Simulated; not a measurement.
# Be3Ni: a trial structure relaxed, part 2 of 3

Aim: relax Be3Ni from this start, AlF3 type (R-3c, No. 167), and see where it ends.

DFT PBE, scalar-relativistic, plane waves, PAW.

## (3) Rough relaxation on the coarse mesh

Edit input.yaml of step 2 so:

```diff
@@ -12,4 +12,4 @@
     - { symbol: Be, position: [0.6775, 0.25, 0.8225] }
-    - { symbol: Ni, position: [0.5, 0.5, 0.5], spin: 2.0 }
-    - { symbol: Ni, position: [0.0, 0.0, 0.0], spin: 2.0 }
+    - { symbol: Ni, position: [0.5, 0.5, 0.5] }
+    - { symbol: Ni, position: [0.0, 0.0, 0.0] }
 basis:
@@ -27,4 +27,6 @@
   eigenvalues: true
-  populations: true
-magnetization:
-  spin_polarized: true
+relax:
+  adjacent_minimum: "off"
+  f_tol: 0.04
+  max_steps: 70
+  cell: { stress_tol: 0.4 }
```

Command:

```sh
$ dft run input.yaml --threads 1 --pin off --max-ram 2560MiB --backend cpu --events-out ev --progress --plain --runs-dir out
```

The program printed:

```text
Warning: RAYON_NUM_THREADS=1 ignored (pool sized by the plan → 1); use --threads N
Engine: dft, aarch64-unknown-linux-gnu
Pseudopotentials: kind: paw
Pseudopotential: Be, paw, valence charge 2, recommended cutoff 420 eV (normal), Be.paw
Pseudopotential: Ni, paw, valence charge 18, recommended cutoff 420 eV (normal), Ni.paw
Functional definition: PBE
  parameter kappa = 0.804
  parameter beta = 0.06672455060314922
  exchange = pbe_x(kappa = kappa, mu = beta*pi^2/3)
  correlation = pbe_c(beta = beta)
Crystal: 8 atoms, lattice volume = 70.227 Å³
Basis set: ecut = 420 eV, 1393 PW (Γ), exchange–correlation on 64×64×64 points (8 copies of the dense FFT grid, shifted against one another)
Bands: 32, of which v1, the nominal top of the filled ones, is band 24 counted from 1 (23 counted from 0)
Symmetry: 12 space group operations
Space group: R-3c (ITA 167), of the structure as read, at distance tolerance 4.1e-5 Å
k-points: 32 of 216
Non-local potential: Be, projectors of the file, l = 0: 2, l = 1: 2, l = 2: 1
Non-local potential: Ni, projectors of the file, l = 0: 3, l = 1: 2, l = 2: 3, l = 3: 1
PAW form: soft (Blöchl's): semilocal exchange-correlation on the pseudo side does not see the compensation charge
PAW one-centre angular grid: Be, 110 points (default); XC on 64 Gauss nodes
PAW one-centre angular grid: Ni, 590 points (default); XC on 64 Gauss nodes
Initial density: superposition of atomic densities (neutral atoms: chi_scale 0, normalization atom), corrected by the library's trained network
Initial wavefunctions: pseudopotential atomic-orbital guess
Functional: x = pbe(κ = 0.804, μ = 0.2195149727645171), c = pbe(β = 0.06672455060314922)
SCF iter   1: F=—  HF=-12218.917946 eV  |F-HF|=—  |Δ(HF+E_count)|=         —  Δρ=1.46e-2  dr2=1.27e-1  ethr=1.77e-3  ⟨swp⟩=7.8  Hψ=5255  notcnv=0  defer=6
preconditioner: auto → Kerker (q_TF=auto, 2.561 Å⁻¹)  [metal: Δε(μ)=0.007 eV  Ē_g=8.766 eV  σ=0.100 eV  W_gap=0.04  n_scr=14 (ndim 8)  ℏωp=25.1 eV  f_vac=0.000  D(μ)=3.00/eV (n_scr^D=26)]
SCF iter   2: F=—  HF=-12218.903999 eV  |F-HF|=—  |Δ(HF+E_count)|=   1.39e-2  Δρ=5.16e-3  dr2=1.90e-2  ethr=2.65e-4  ⟨swp⟩=2.0  Hψ=1566  notcnv=0  defer=77
SCF iter   3: F=—  HF=-12218.901016 eV  |F-HF|=—  |Δ(HF+E_count)|=   2.98e-3  Δρ=2.27e-3  dr2=4.15e-3  ethr=3.96e-5  ⟨swp⟩=2.0  Hψ=1408  notcnv=0  defer=77
SCF iter   4: F=—  HF=-12218.900576 eV  |F-HF|=—  |Δ(HF+E_count)|=   4.41e-4  Δρ=8.13e-4  dr2=2.20e-4  ethr=8.65e-6  ⟨swp⟩=2.0  Hψ=1328  notcnv=0  defer=77
SCF iter   5: F=—  HF=-12218.900562 eV  |F-HF|=—  |Δ(HF+E_count)|=   1.36e-5  Δρ=2.40e-4  dr2=2.70e-5  ethr=4.59e-7  ⟨swp⟩=2.0  Hψ=1345  notcnv=0  defer=77
SCF iter   6: F=—  HF=-12218.900552 eV  |F-HF|=—  |Δ(HF+E_count)|=   1.00e-5  Δρ=6.64e-5  dr2=2.34e-6  ethr=5.62e-8  ⟨swp⟩=2.2  Hψ=1483  notcnv=0  defer=77
SCF iter   7: F=-12218.900552 eV  HF=-12218.900552 eV  |F-HF|=7.09e-9  |Δ(HF+E_count)|=   2.28e-7  Δρ=6.22e-6  dr2=2.98e-8  ethr=2.08e-10  ⟨swp⟩=8.5  Hψ=5328  notcnv=0
SCF 1 converged in 7 iterations: F = -12218.900552 eV  dr2 = 2.98e-8
relax step   1: F+E_penalty+E_count = -12218.90055187 eV  Δ(F+E_penalty+E_count) = +0.000e0 eV  max|allowed force component| = 2.533e0 eV/Å  Δτ_max = 0.0000 Å  P = +100.836 GPa  Ω = 70.227 Å³  (7 SCF iters, dr2 threshold 1.00e-7 eV, accepted)
Crystal: 8 atoms, lattice volume = 80.604 Å³
Basis set: ecut = 420 eV, 1549 PW (Γ), exchange–correlation on 64×64×64 points (8 copies of the dense FFT grid, shifted against one another)
Initial density: handed on by an earlier stage of this run
Initial wavefunctions: those handed on with the density
iter 1 solved again at ethr=9.82e-4 eV; its pass at ethr=3.10e-3 eV (dr2=4.72e-1 eV) is discarded
SCF iter   1: F=—  HF=-12224.127007 eV  |F-HF|=—  |Δ(HF+E_count)|=         —  Δρ=2.39e-2  dr2=4.85e-1  ethr=9.82e-4  ⟨swp⟩=1.4  Hψ=6083  notcnv=0
preconditioner: auto → LDOS  [metal: Δε(μ)=0.014 eV  Ē_g=7.812 eV  σ=0.100 eV  W_gap=0.08  n_scr=14 (ndim 8)  ℏωp=23.4 eV  f_vac=0.017  D(μ)=3.59/eV (n_scr^D=26)  β→1.0]
SCF iter   2: F=—  HF=-12224.121078 eV  |F-HF|=—  |Δ(HF+E_count)|=   5.93e-3  Δρ=3.59e-2  dr2=5.40e-1  ethr=9.82e-4  ⟨swp⟩=3.0  Hψ=2021  notcnv=0
preconditioner: auto → Kerker (q_TF=auto, 2.502 Å⁻¹)  [metal: Δε(μ)=0.011 eV  Ē_g=8.083 eV  σ=0.100 eV  W_gap=0.06  n_scr=14 (ndim 8)  ℏωp=23.4 eV  f_vac=0.002  D(μ)=3.68/eV (n_scr^D=26)  β→0.5]
SCF iter   3: F=—  HF=-12224.057915 eV  |F-HF|=—  |Δ(HF+E_count)|=   6.32e-2  Δρ=8.28e-3  dr2=7.42e-2  ethr=9.82e-4  ⟨swp⟩=2.0  Hψ=1841  notcnv=0  defer=87
SCF iter   4: F=—  HF=-12224.046665 eV  |F-HF|=—  |Δ(HF+E_count)|=   1.13e-2  Δρ=2.29e-3  dr2=5.33e-3  ethr=1.55e-4  ⟨swp⟩=2.7  Hψ=1518  notcnv=0  defer=87
SCF iter   5: F=—  HF=-12224.047006 eV  |F-HF|=—  |Δ(HF+E_count)|=   3.41e-4  Δρ=6.48e-4  dr2=1.88e-4  ethr=1.11e-5  ⟨swp⟩=2.0  Hψ=1502  notcnv=0  defer=87
SCF iter   6: F=—  HF=-12224.047031 eV  |F-HF|=—  |Δ(HF+E_count)|=   2.52e-5  Δρ=1.16e-4  dr2=1.24e-5  ethr=3.92e-7  ⟨swp⟩=2.0  Hψ=1549  notcnv=0  defer=87
SCF iter   7: F=-12224.047048 eV  HF=-12224.047047 eV  |F-HF|=5.49e-7  |Δ(HF+E_count)|=   1.66e-5  Δρ=3.13e-5  dr2=6.13e-7  ethr=1.67e-9  ⟨swp⟩=8.9  Hψ=5676  notcnv=0
SCF 2 converged in 7 iterations: F = -12224.047048 eV  dr2 = 6.13e-7
relax step   2: F+E_penalty+E_count = -12224.04704801 eV  Δ(F+E_penalty+E_count) = -5.146e0 eV  max|allowed force component| = 1.691e0 eV/Å  Δτ_max = 0.0080 Å  P = +58.581 GPa  Ω = 80.604 Å³  energy of the carried Pulay correction = -4.854e-3 eV  (7 SCF iters, dr2 threshold 8.00e-7 eV, accepted)
Crystal: 8 atoms, lattice volume = 91.861 Å³
Basis set: ecut = 420 eV, 1803 PW (Γ), exchange–correlation on 64×64×64 points (8 copies of the dense FFT grid, shifted against one another)
iter 1 solved again at ethr=7.68e-4 eV; its pass at ethr=3.10e-3 eV (dr2=3.68e-1 eV) is discarded
SCF iter   1: F=—  HF=-12227.471460 eV  |F-HF|=—  |Δ(HF+E_count)|=         —  Δρ=1.78e-2  dr2=3.77e-1  ethr=7.68e-4  ⟨swp⟩=1.5  Hψ=6088  notcnv=0
preconditioner: auto → LDOS  [metal: Δε(μ)=0.015 eV  Ē_g=6.997 eV  σ=0.100 eV  W_gap=0.08  n_scr=14 (ndim 8)  ℏωp=21.9 eV  f_vac=0.015  D(μ)=3.58/eV (n_scr^D=26)  β→1.0]
SCF iter   2: F=—  HF=-12227.454190 eV  |F-HF|=—  |Δ(HF+E_count)|=   1.73e-2  Δρ=3.09e-2  dr2=4.89e-1  ethr=7.68e-4  ⟨swp⟩=3.1  Hψ=2036  notcnv=0
preconditioner: auto → Kerker (q_TF=auto, 2.449 Å⁻¹)  [metal: Δε(μ)=0.017 eV  Ē_g=7.230 eV  σ=0.100 eV  W_gap=0.10  n_scr=14 (ndim 8)  ℏωp=21.9 eV  f_vac=0.003  D(μ)=3.58/eV (n_scr^D=26)  β→0.5]
SCF iter   3: F=—  HF=-12227.409742 eV  |F-HF|=—  |Δ(HF+E_count)|=   4.44e-2  Δρ=1.03e-2  dr2=1.05e-1  ethr=7.68e-4  ⟨swp⟩=2.1  Hψ=1861  notcnv=0  defer=88
SCF iter   4: F=—  HF=-12227.394654 eV  |F-HF|=—  |Δ(HF+E_count)|=   1.51e-2  Δρ=3.10e-3  dr2=1.02e-2  ethr=2.18e-4  ⟨swp⟩=2.7  Hψ=1474  notcnv=0  defer=88
SCF iter   5: F=—  HF=-12227.394337 eV  |F-HF|=—  |Δ(HF+E_count)|=   3.17e-4  Δρ=3.20e-4  dr2=1.25e-4  ethr=2.12e-5  ⟨swp⟩=2.4  Hψ=1556  notcnv=0  defer=88
SCF iter   6: F=—  HF=-12227.394342 eV  |F-HF|=—  |Δ(HF+E_count)|=   4.81e-6  Δρ=8.65e-5  dr2=9.77e-6  ethr=2.60e-7  ⟨swp⟩=2.0  Hψ=1578  notcnv=0  defer=88
SCF iter   7: F=—  HF=-12227.394353 eV  |F-HF|=—  |Δ(HF+E_count)|=   1.09e-5  Δρ=3.91e-5  dr2=1.08e-6  ethr=2.04e-8  ⟨swp⟩=2.0  Hψ=1521  notcnv=0  defer=88
SCF iter   8: F=-12227.394354 eV  HF=-12227.394354 eV  |F-HF|=1.23e-8  |Δ(HF+E_count)|=   7.92e-7  Δρ=8.84e-6  dr2=6.18e-8  ethr=1.67e-9  ⟨swp⟩=8.8  Hψ=4986  notcnv=0
SCF 3 converged in 8 iterations: F = -12227.394354 eV  dr2 = 6.18e-8
relax step   3: F+E_penalty+E_count = -12227.39435362 eV  Δ(F+E_penalty+E_count) = -3.347e0 eV  max|allowed force component| = 1.046e0 eV/Å  Δτ_max = 0.0429 Å  P = +28.427 GPa  Ω = 91.861 Å³  energy of the carried Pulay correction = -9.423e-3 eV  (8 SCF iters, dr2 threshold 8.00e-7 eV, accepted)
[... from here on, the SCF cycles and remarks between the steps are left out ...]
relax step   4: F+E_penalty+E_count = -12229.02175768 eV  Δ(F+E_penalty+E_count) = -1.627e0 eV  max|allowed force component| = 4.589e-1 eV/Å  Δτ_max = 0.0909 Å  P = +6.011 GPa  Ω = 103.262 Å³  energy of the carried Pulay correction = -1.346e-2 eV  (8 SCF iters, dr2 threshold 8.00e-7 eV, accepted)
relax step   5: F+E_penalty+E_count = -12229.35545889 eV  Δ(F+E_penalty+E_count) = -3.337e-1 eV  max|allowed force component| = 2.606e-1 eV/Å  Δτ_max = 0.1325 Å  P = -1.978 GPa  Ω = 105.046 Å³  energy of the carried Pulay correction = -1.404e-2 eV  (7 SCF iters, dr2 threshold 8.00e-7 eV, accepted)
relax step   6: F+E_penalty+E_count = -12229.91445557 eV  Δ(F+E_penalty+E_count) = -5.590e-1 eV  max|allowed force component| = 5.144e-1 eV/Å  Δτ_max = 0.1951 Å  P = -7.559 GPa  Ω = 101.872 Å³  energy of the carried Pulay correction = -1.299e-2 eV  (7 SCF iters, dr2 threshold 8.00e-7 eV, accepted)
relax step   7: F+E_penalty+E_count = -12231.00523382 eV  Δ(F+E_penalty+E_count) = -1.091e0 eV  max|allowed force component| = 5.609e-1 eV/Å  Δτ_max = 0.1954 Å  P = -9.835 GPa  Ω = 96.733 Å³  energy of the carried Pulay correction = -1.121e-2 eV  (7 SCF iters, dr2 threshold 8.00e-7 eV, accepted)
relax step   8: F+E_penalty+E_count = -12231.20662607 eV  Δ(F+E_penalty+E_count) = -2.014e-1 eV  max|allowed force component| = 1.133e0 eV/Å  Δτ_max = 0.1953 Å  P = -6.534 GPa  Ω = 91.922 Å³  energy of the carried Pulay correction = -9.446e-3 eV  (7 SCF iters, dr2 threshold 8.00e-7 eV, accepted)
relax step   9: F+E_penalty+E_count = -12231.70394550 eV  Δ(F+E_penalty+E_count) = -4.973e-1 eV  max|allowed force component| = 1.798e-1 eV/Å  Δτ_max = 0.0855 Å  P = -6.729 GPa  Ω = 90.468 Å³  energy of the carried Pulay correction = -8.892e-3 eV  (7 SCF iters, dr2 threshold 8.00e-7 eV, accepted)
relax step  10: F+E_penalty+E_count = -12231.97627833 eV  Δ(F+E_penalty+E_count) = -2.723e-1 eV  max|allowed force component| = 2.110e-1 eV/Å  Δτ_max = 0.0161 Å  P = -4.705 GPa  Ω = 87.073 Å³  energy of the carried Pulay correction = -7.558e-3 eV  (6 SCF iters, dr2 threshold 8.00e-7 eV, accepted)
relax step  11: F+E_penalty+E_count = -12232.27622468 eV  Δ(F+E_penalty+E_count) = -2.999e-1 eV  max|allowed force component| = 1.842e-1 eV/Å  Δτ_max = 0.0243 Å  P = -2.915 GPa  Ω = 83.639 Å³  energy of the carried Pulay correction = -6.150e-3 eV  (6 SCF iters, dr2 threshold 8.00e-7 eV, accepted)
relax step  12: F+E_penalty+E_count = -12232.68734222 eV  Δ(F+E_penalty+E_count) = -4.111e-1 eV  max|allowed force component| = 1.589e-1 eV/Å  Δτ_max = 0.0212 Å  P = -2.235 GPa  Ω = 80.820 Å³  energy of the carried Pulay correction = -4.948e-3 eV  (6 SCF iters, dr2 threshold 8.00e-7 eV, accepted)
relax step  13: F+E_penalty+E_count = -12233.25135723 eV  Δ(F+E_penalty+E_count) = -5.640e-1 eV  max|allowed force component| = 1.304e-1 eV/Å  Δτ_max = 0.0173 Å  P = -2.027 GPa  Ω = 78.187 Å³  energy of the carried Pulay correction = -3.784e-3 eV  (7 SCF iters, dr2 threshold 8.00e-7 eV, accepted)
relax step  14: F+E_penalty+E_count = -12234.01309785 eV  Δ(F+E_penalty+E_count) = -7.617e-1 eV  max|allowed force component| = 9.534e-2 eV/Å  Δτ_max = 0.0141 Å  P = -2.060 GPa  Ω = 75.560 Å³  energy of the carried Pulay correction = -2.581e-3 eV  (6 SCF iters, dr2 threshold 8.00e-7 eV, accepted)
relax step  15: F+E_penalty+E_count = -12234.92979334 eV  Δ(F+E_penalty+E_count) = -9.167e-1 eV  max|allowed force component| = 1.151e-1 eV/Å  Δτ_max = 0.0110 Å  P = -1.438 GPa  Ω = 72.843 Å³  energy of the carried Pulay correction = -1.290e-3 eV  (7 SCF iters, dr2 threshold 8.00e-7 eV, accepted)
relax step  16: F+E_penalty+E_count = -12235.83369336 eV  Δ(F+E_penalty+E_count) = -9.039e-1 eV  max|allowed force component| = 1.071e-1 eV/Å  Δτ_max = 0.0111 Å  P = +0.551 GPa  Ω = 70.002 Å³  energy of the carried Pulay correction = +1.129e-4 eV  (7 SCF iters, dr2 threshold 8.00e-7 eV, accepted)
relax step  17: F+E_penalty+E_count = -12236.57121923 eV  Δ(F+E_penalty+E_count) = -7.375e-1 eV  max|allowed force component| = 5.848e-2 eV/Å  Δτ_max = 0.0096 Å  P = +3.208 GPa  Ω = 67.469 Å³  energy of the carried Pulay correction = +1.413e-3 eV  (6 SCF iters, dr2 threshold 8.00e-7 eV, accepted)
relax step  18: F+E_penalty+E_count = -12236.90980935 eV  Δ(F+E_penalty+E_count) = -3.386e-1 eV  max|allowed force component| = 1.612e-1 eV/Å  Δτ_max = 0.0104 Å  P = +2.997 GPa  Ω = 66.434 Å³  energy of the carried Pulay correction = +1.958e-3 eV  (6 SCF iters, dr2 threshold 8.00e-7 eV, accepted)
relax step  19: F+E_penalty+E_count = -12236.92698756 eV  Δ(F+E_penalty+E_count) = -1.718e-2 eV  max|allowed force component| = 1.942e-2 eV/Å  Δτ_max = 0.0131 Å  P = -0.338 GPa  Ω = 67.507 Å³  energy of the carried Pulay correction = +1.393e-3 eV  (8 SCF iters, dr2 threshold 8.00e-7 eV, accepted)
relax step  20: F+E_penalty+E_count = -12237.15095637 eV  Δ(F+E_penalty+E_count) = -2.240e-1 eV  max|allowed force component| = 2.714e-2 eV/Å  Δτ_max = 0.0000 Å  P = +4.135 GPa  Ω = 67.507 Å³  stress off target by 6.30e0 GPa  SCF on the basis re-selected at this cell (its energy is not comparable with the rows above)  (7 SCF iters)
relax step  21: F+E_penalty+E_count = -12237.21077514 eV  Δ(F+E_penalty+E_count) = -5.982e-2 eV  max|allowed force component| = 1.177e-3 eV/Å  Δτ_max = 0.0131 Å  P = +1.193 GPa  Ω = 68.803 Å³  energy of the carried Pulay correction = -2.831e-4 eV  (6 SCF iters, dr2 threshold 8.00e-7 eV, accepted)
relax step  22: F+E_penalty+E_count = -12237.21419477 eV  Δ(F+E_penalty+E_count) = -3.420e-3 eV  max|allowed force component| = 1.817e-3 eV/Å  Δτ_max = 0.0039 Å  P = -0.072 GPa  Ω = 69.404 Å³  energy of the carried Pulay correction = -4.139e-4 eV  (6 SCF iters, dr2 threshold 8.00e-7 eV, accepted)
iter 1 solved again at ethr=7.09e-7 eV; its pass at ethr=3.10e-3 eV (dr2=3.40e-4 eV) is discarded
SCF iter   1: F=—  HF=-12237.214009 eV  |F-HF|=—  |Δ(HF+E_count)|=         —  Δρ=5.44e-4  dr2=4.47e-6  ethr=7.09e-7  ⟨swp⟩=2.0  Hψ=7151  notcnv=0
preconditioner: auto → Kerker (q_TF=auto, 2.566 Å⁻¹)  [metal: Δε(μ)=0.015 eV  Ē_g=7.628 eV  σ=0.100 eV  W_gap=0.09  n_scr=20 (ndim 8)  ℏωp=25.2 eV  f_vac=0.000  D(μ)=3.78/eV (n_scr^D=32)]
SCF iter   2: F=—  HF=-12237.214695 eV  |F-HF|=—  |Δ(HF+E_count)|=   6.86e-4  Δρ=2.77e-4  dr2=1.30e-6  ethr=9.32e-9  ⟨swp⟩=1.4  Hψ=1043  notcnv=0
SCF iter   3: F=—  HF=-12237.214781 eV  |F-HF|=—  |Δ(HF+E_count)|=   8.64e-5  Δρ=9.87e-6  dr2=4.07e-8  ethr=2.71e-9  ⟨swp⟩=1.0  Hψ=1024  notcnv=0
iter 4 did not close the SCF: its close was put off for the readings that it lacked (scf_convergence_deferred on its scf_iter line)
SCF iter   4: F=-12237.214781 eV  HF=-12237.214781 eV  |F-HF|=2.47e-10  |Δ(HF+E_count)|=  7.71e-10  Δρ=1.60e-6  dr2=1.42e-9  ethr=8.48e-11  ⟨swp⟩=2.1  Hψ=1576  notcnv=0
iter 5 did not close the SCF: its close was put off for the readings that it lacked (scf_convergence_deferred on its scf_iter line)
SCF iter   5: F=-12237.214781 eV  HF=-12237.214781 eV  |F-HF|=4.60e-10  |Δ(HF+E_count)|=  5.68e-10  Δρ=1.27e-6  dr2=8.67e-10  ethr=2.96e-12  ⟨swp⟩=2.5  Hψ=1790  notcnv=0
SCF iter   6: F=-12237.214781 eV  HF=-12237.214781 eV  |F-HF|=1.46e-11  |Δ(HF+E_count)|=  1.60e-10  Δρ=1.58e-7  dr2=1.90e-11  ethr=1.81e-12  ⟨swp⟩=2.0  Hψ=2823  notcnv=0
SCF 23 converged in 6 iterations: F = -12237.214781 eV  dr2 = 1.90e-11
relax step  23: F+E_penalty+E_count = -12237.21478127 eV  Δ(F+E_penalty+E_count) = -5.865e-4 eV  max|allowed force component| = 1.778e-3 eV/Å  Δτ_max = 0.0000 Å  P = -0.058 GPa  Ω = 69.404 Å³  stress off target by 5.78e-2 GPa  SCF on the basis re-selected at this cell (its energy is not comparable with the rows above)  (6 SCF iters)
basis re-selected at this cell: Δ(F+E_penalty+E_count) = -5.865e-4 eV, ΔP = +0.014 GPa vs the last step (what re-selecting the basis moved, of the pressure what is left beyond the Pulay correction that the steps carried, after the strain that the cell walked since its last selection, with what the two solves' SCF thresholds leave and, on support functions, any second-order correction that the steps lacked; it is no measure of the basis error at this ecutwfc). This SCF's stress stands 5.78e-2 GPa from its target on what of the cell is left free (relax.cell.stress_tol is 4.00e-1 GPa) and its largest allowed force component is 1.78e-3 eV/Å (relax.f_tol is 4.00e-2 eV/Å): within both
SCF converged after 6 iterations
Free energy (F): -12237.214781 eV
Harris-Foulkes:  -12237.214781 eV  (|F-HF|=1.46e-11)
Internal energy: -12237.195902 eV  (E = F + TS)
E sigma→0 (E₀):  -12237.205342 eV
Entropy (-TS):   -0.018879 eV (-2.360 meV/atom)
Fermi energy:    10.749027 eV
--- Per-component energies (eV) ---
  E_band       = -760.307792
  E_kinetic    = 693.754689
  E_local      = -9533.909819  (includes V_loc(G=0)·N_el)
  E_nonlocal   = 1294.510694
  E_hartree    = 4094.899466
  E_xc         = -289.732574
  E_vxc        = -345.548145  (∫ρ·V_xc dr)
  E_paw        = -3616.431736  (= ΣΔE_a)
  E_vpaw       = -1058.914647  (= ΣTr[D̂ρ^β])
  E_aug_tail   = 0.000988  (compensation charges beyond the density's cutoff)
  E_ewald      = -4880.287610
  E_smearing   = -0.018879  (= −TS)
  E_closure    = 0.000000  (closes the sum)
  Σ components = -12237.214781   (vs F -12237.214781, Δ=0.00e0)
--- Forces (eV/Å), atoms counted from 1 ---
  atom   1  Be    -0.00177809    -0.00000000     0.00000000
  atom   2  Be     0.00088904    -0.00153987    -0.00000000
  atom   3  Be     0.00088904     0.00153987     0.00000000
  atom   4  Be     0.00177809    -0.00000000    -0.00000000
  atom   5  Be    -0.00088904     0.00153987     0.00000000
  atom   6  Be    -0.00088904    -0.00153987    -0.00000000
  atom   7  Ni    -0.00000000     0.00000000     0.00000000
  atom   8  Ni    -0.00000000    -0.00000000    -0.00000000
  max |Σ_I F_I| component: 1.62e-17 eV/Å
--- Stress (GPa, compression-positive) ---
       -0.057761       0.000000       0.000000
        0.000000      -0.057761      -0.000000
        0.000000      -0.000000      -0.057527
  P = ⅓ Tr σ = -0.0577 GPa (-0.577 kbar)
--- Band table (eV; the first three rows and the last of 32) ---
  k-point 0: bands = ["-92.4371", "-92.4370", "-52.8792", "-52.8782", "-52.8180", "-52.8180", "-52.8159", "-52.8159", "0.6008", "5.9017", "5.9017", "6.9163", "7.5116", "7.5116", "7.9613", "7.9686", "7.9686", "8.3308", "8.4599", "8.4599", "9.1387", "9.1387", "9.2387", "11.7165", "11.7165", "14.4720", "15.8513", "15.8513", "15.9390", "15.9390", "16.0409", "17.7748"]
  k-point 1: bands = ["-92.4371", "-92.4370", "-52.8792", "-52.8783", "-52.8179", "-52.8179", "-52.8161", "-52.8160", "0.8054", "5.1909", "6.0241", "6.8871", "7.1317", "7.3706", "8.0031", "8.0429", "8.0688", "8.3998", "8.5014", "8.7400", "9.1606", "9.3877", "9.8701", "11.4862", "11.9660", "13.4035", "14.4449", "14.8213", "16.0831", "16.3489", "16.8894", "17.6872"]
  k-point 2: bands = ["-92.4371", "-92.4370", "-52.8790", "-52.8785", "-52.8176", "-52.8175", "-52.8165", "-52.8164", "1.4136", "3.7301", "6.3536", "6.9707", "7.0693", "7.1899", "8.0710", "8.1586", "8.2529", "8.3396", "8.5825", "8.7541", "9.5372", "10.0871", "10.2601", "10.7412", "12.1420", "12.5578", "13.1364", "13.7994", "16.2290", "16.6570", "17.5026", "17.6838"]
  k-point 31: bands = ["-92.4370", "-92.4370", "-52.8788", "-52.8788", "-52.8171", "-52.8171", "-52.8171", "-52.8171", "5.1545", "5.1545", "5.8143", "5.8143", "5.8143", "5.8143", "6.0615", "6.0615", "8.6527", "8.6527", "8.6527", "8.6527", "9.4785", "9.4785", "9.6868", "9.6868", "9.6868", "9.6868", "19.2753", "19.2753", "19.4002", "19.4002", "19.4002", "19.4002"]
--- Relaxed structure (21 steps of the walk, 21 accepted, 2 SCFs on fresh bases) ---
  F+E_penalty+E_count = -12237.21478127 eV   max|allowed force component| = 1.778e-3 eV/Å   (the final SCF, on the basis selected at the relaxed cell)
  cell:  # Å, volume = 69.4036 Å³
    - [2.8256252327524622, 1.631375488747792, 2.509354391566373]
    - [-2.8256252327524622, 1.631375488747792, 2.509354391566373]
    - [3.0974791960827445e-34, -3.2627509775281074, 2.509354391545229]
  atoms:
    - { symbol: Be, position: [-0.01434154797791809, 0.5143415479779182, 0.75] }
    - { symbol: Be, position: [0.75, -0.014341547977918145, 0.5143415479779179] }
    - { symbol: Be, position: [0.5143415479779183, 0.7500000000000002, -0.014341547977918034] }
    - { symbol: Be, position: [1.014341547977918, 0.4856584520220819, 0.24999999999999994] }
    - { symbol: Be, position: [0.25000000000000017, 1.0143415479779183, 0.4856584520220821] }
    - { symbol: Be, position: [0.4856584520220818, 0.2499999999999999, 1.0143415479779179] }
    - { symbol: Ni, position: [0.5000000000000001, 0.5000000000000001, 0.5] }
    - { symbol: Ni, position: [-3.155349880617577e-18, -9.679100008313542e-19, 4.12325988148209e-18] }
```

Wall time 1.9 min (1 thread of Arm Neoverse V2, shared host); peak memory 0.36 GiB.

Relaxation path:

```csv
step,energy from step 1 (eV/cell),largest force component (eV/Å),pressure (GPa),volume (Å³)
1,0.0000,2.5332,100.84,70.23
2,-5.1465,1.6910,58.58,80.60
3,-8.4938,1.0456,28.43,91.86
4,-10.1212,0.4589,6.01,103.26
5,-10.4549,0.2606,-1.98,105.05
6,-11.0139,0.5144,-7.56,101.87
7,-12.1047,0.5609,-9.83,96.73
8,-12.3061,1.1326,-6.53,91.92
9,-12.8034,0.1798,-6.73,90.47
10,-13.0757,0.2110,-4.71,87.07
11,-13.3757,0.1842,-2.91,83.64
12,-13.7868,0.1589,-2.24,80.82
13,-14.3508,0.1304,-2.03,78.19
14,-15.1125,0.0953,-2.06,75.56
15,-16.0292,0.1151,-1.44,72.84
16,-16.9331,0.1071,0.55,70.00
17,-17.6707,0.0585,3.21,67.47
18,-18.0093,0.1612,3.00,66.43
19,-18.0264,0.0194,-0.34,67.51
20,-18.2504,0.0271,4.14,67.51
21,-18.3102,0.0012,1.19,68.80
22,-18.3136,0.0018,-0.07,69.40
23,-18.3142,0.0018,-0.06,69.40
```

Step 1 is the start. Steps 20, 23 each repeat the geometry before them on a plane-wave basis chosen anew, so the energy can jump there without any move.

Lengths and angles in the start's conventional setting:

|  | before | after | change |
| --- | --- | --- | --- |
| a (Å) | 4.585 | 5.651 | +23.3 % |
| b (Å) | 4.585 | 5.651 | +23.3 % |
| c (Å) | 11.573 | 7.528 | -35.0 % |
| volume (Å³/atom) | 8.78 | 8.68 | -1.2 % |
| shortest distance (Å) | 1.671 | 2.064 | +23.5 % |
| space group (0.01 Å) | R-3c | R-3c | same |

Forces and stress were held to the start's 12 operations: a distortion of lower symmetry was not tested.

(Part 2 of 3 ends here.)
